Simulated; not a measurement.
# GeF4: the cost of one run

Method: DFT PBE, scalar-relativistic, plane waves, PAW.

2 further runs of the same task are left out: 1 that didn't finish, 1 set aside as unsound or not needed.

### 1 The structure to begin with

Symmetry: Cmmm, No. 65, orthorhombic system. The conventional cell has a = 6.832 Å, b = 7.759 Å, c = 3.000 Å, α = 90.00°, β = 90.00°, γ = 90.00°. Ge (site symmetry mmm) is surrounded by 6 F at 1.72 to 1.94 Å. Around F (site symmetry m2m) lie 1 Ge at 1.72 Å. F (site symmetry 2mm) has 2 Ge at 1.94 Å as nearest neighbours.

Structure file:

```cif
data_structure
_symmetry_space_group_name_H-M 'P 1'
_symmetry_Int_Tables_number 1
_cell_length_a 5.1691
_cell_length_b 5.1691
_cell_length_c 2.9999
_cell_angle_alpha 90.000
_cell_angle_beta 90.000
_cell_angle_gamma 97.277
_cell_volume 79.51
loop_
_atom_site_label
_atom_site_type_symbol
_atom_site_fract_x
_atom_site_fract_y
_atom_site_fract_z
_atom_site_occupancy
Ge1 Ge 0.00000 0.00000 0.00000 1
F1 F 0.77781 0.22219 0.00000 1
F2 F 0.22219 0.77781 0.00000 1
F3 F 0.81912 0.81912 0.50000 1
F4 F 0.18088 0.18088 0.50000 1
```

It is the end of an earlier relaxation with the same method, from a generated guess; it is a trial structure. At a tolerance of 0.02 Å it has space group Cmmm (No. 65); it has 15.90 Å³/atom, an uncorrected energy of -2.26 eV/atom over the elements.

### 2 Electronic structure at the relaxed geometry

input.yaml reads:

```yaml
crystal:
  lattice:
    - [3.415807424, -3.8797266303, 0.0]
    - [3.415807424, 3.8797266303, 0.0]
    - [0.0, 0.0, 2.9998960743]
  atoms:
    - { symbol: Ge, position: [0.0, 0.0, 0.0] }
    - { symbol: F, position: [0.7778127554, 0.2221872446, 0.0] }
    - { symbol: F, position: [0.2221872446, 0.7778127554, 0.0] }
    - { symbol: F, position: [0.8191168648, 0.8191168648, 0.5] }
    - { symbol: F, position: [0.1808831352, 0.1808831352, 0.5] }
basis:
  ecutwfc: 420
kpoints:
  mp_grid: { grid: [6, 6, 8] }
  band_path:
    path:
      - [[0.0, 0.0, 0.0], [-0.5, 0.5, 0.0], [-0.44378694, 0.55621306, 0.0]]
      - [[0.44378694, 0.44378694, 0.0], [0.0, 0.0, 0.0], [0.0, 0.0, 0.5], [0.44378694, 0.44378694, 0.5]]
      - [[-0.44378694, 0.55621306, 0.5], [-0.5, 0.5, 0.5], [-0.5, 0.5, 0.0]]
      - [[0.0, 0.0, 0.0], [0.0, 0.5, 0.0], [0.0, 0.5, 0.5], [0.0, 0.0, 0.5], [-0.5, 0.5, 0.5]]
    npoints: 14
hamiltonian:
  xc: pbe
scf:
  occupations: { method: gaussian, width: 0.02 }
  n_extra_bands: 12
output:
  forces: true
  stress: true
  eigenvalues: true
  populations: true
  dos: { projected: true, de: 0.02, nscf_kmesh: { grid: [9, 9, 12] } }
  bader: true
```

Command:

```
dft run input.yaml --threads 1 --pin off --max-ram 2048MiB --backend cpu --events-out ev --progress --plain --runs-dir out
```

Q: Estimate wall time and peak memory on 1 thread of Arm Neoverse V1, shared host.

About 70 s, with a peak of 0.5 GiB.
